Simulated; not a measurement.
C2H6AlI, SMILES C[CH2][AlH][I], a polarisability from point charges

Computed with the Python package of the program (0.2.0).

Run as a notebook:

In [1]:
```python
import dft as az
import numpy as np
```

In [2]:
```python
molecule = (
    az.Crystal.molecule()
    .atom('C', (-0.7734, 0.8805, 0.4311))
    .atom('C', (-0.0692, -0.3727, 0.6784))
    .atom('Al', (1.1317, -0.81, -0.8494))
    .atom('I', (0.2801, -1.1275, -3.2146))
    .atom('H', (-1.4364, 0.827, -0.518))
    .atom('H', (-1.4938, 1.1566, 1.2753))
    .atom('H', (-0.084, 1.7733, 0.3083))
    .atom('H', (0.574, -0.2543, 1.6011))
    .atom('H', (-0.7835, -1.1872, 0.8458))
    .atom('H', (2.7375, -0.9369, -0.5551))
)
```

In [3]:
```python
calculation = molecule.calculation().basis(gaussian='def2-SVPD').functional('PBE').forces()
# charges +q and -q at -R and +R make a nearly even field 2 k q / R^2 at the centre
centre = np.mean([site.position_ang for site in molecule.cartesian_sites], axis=0)
field = 2 * 14.399645 * 3.0 / 40.0 ** 2
```

In [4]:
```python
def dipole(axis, sign):
    arm = 40.0 * np.eye(3)[axis]
    pair = [{'charge': sign * 3.0, 'position_ang': (centre - arm).tolist()}, {'charge': -sign * 3.0, 'position_ang': (centre + arm).tolist()}]
    deck = calculation.input().set(az.key.basis.gaussian.point_charges, pair)
    return np.array(az.Session.from_dict(deck).plan().execute().report['charge_distribution']['dipole_moment_e_ang'])
```

In [5]:
```python
print(f'field {field:.4f} V/A')
alpha = np.array([(dipole(axis, 1) - dipole(axis, -1)) / (2 * field) * 14.399645 for axis in range(3)])
print('polarisability tensor (A^3)')
print(np.array2string(alpha, precision=3, suppress_small=True))
print(f'mean {np.trace(alpha) / 3:.3f} A^3 = {np.trace(alpha) / 3 / 0.14818471:.2f} bohr^3')
```
```text
field 0.0540 V/A
polarisability tensor (A^3)
[[13.41  -0.769  0.28 ]
 [-0.765 12.213  1.505]
 [ 0.28   1.53  17.329]]
mean 14.318 A^3 = 96.62 bohr^3
```

Reading the output:
- The geometry is a force-field or estimated start, not a minimum of this method, and the basis set is short of its limit. The field of two point charges is only nearly even.
- def2 sets replace the cores of elements past krypton by effective core potentials.
- Timing: 22 s on 1 thread of Intel(R) Xeon(R) 6975P-C (Granite Rapids), on a shared host, peak memory 0.26 GiB.

(Lines on the test bed's own set-up are left out of the output.)
